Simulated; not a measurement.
Set up this calculation, as the native input.

* Task: single point
* Functional: r2SCAN
* Potentials or basis: built-in PAW
* Cutoff: 500 eV (not typed: the program's choice for these potentials)
* k mesh: 6 × 6 × 6
* Occupations: fermi-dirac, width 0.05 eV
* Spin: collinear spin, antiferromagnetic start
* Starting moments: [8.5, -2.5] μB

EuMo:

```
CELL_PARAMETERS angstrom
3.53145 0.00000 0.00000
0.00000 3.53145 0.00000
0.00000 0.00000 3.53145
ATOMIC_POSITIONS crystal
Eu 0.50000 0.50000 0.50000
Mo 0.00000 0.00000 0.00000
```

The cell was built by a generator and needn't be a form met in nature.

The input as run:

input.yaml

```yaml
crystal:
  lattice:
    - [3.53145, 0.0, 0.0]
    - [0.0, 3.53145, 0.0]
    - [0.0, 0.0, 3.53145]
  atoms:
    - { symbol: Eu, position: [0.5, 0.5, 0.5], spin: 8.5 }
    - { symbol: Mo, position: [0.0, 0.0, 0.0], spin: -2.5 }
hamiltonian:
  xc: r2scan
  pseudopotentials: { kind: paw }
magnetization:
  spin_polarized: true
kpoints:
  mp_grid: { grid: [6, 6, 6] }
scf:
  occupations: { method: fermi_dirac, width: 0.05 }
output:
  forces: true
  stress: true
  eigenvalues: true
```

Potentials or basis: built-in PAW.

Command:

```bash
$ dft run input.yaml --threads 2 --pin off --max-ram 5632MiB --backend cpu --events-out ev --progress --plain --runs-dir out
```

Results of the run:

```json
{
 "Pressure": "6.0 GPa",
 "Band gap on the k mesh": "none (metal or under the smearing width)",
 "Net moment": "4.10 μB per cell",
 "Absolute moment": "9.10 μB per cell",
 "Site moments": "Eu +6.49; Mo -2.24 μB"
}
```

Caveat: the magnetic or orbital state may not be the lowest; spin-orbit coupling is left out, which moves the levels of the heavy elements; without U or exact exchange the f levels are misplaced, which can close gaps and shift moments and volumes; the PAW data sets come from PBE, with cores solved anew for the run's functional, which leaves a small shift of forces and pressure.

Wall time 7.6 s on 2 threads of Arm Neoverse V2 (shared host), peak memory 0.47 GiB.
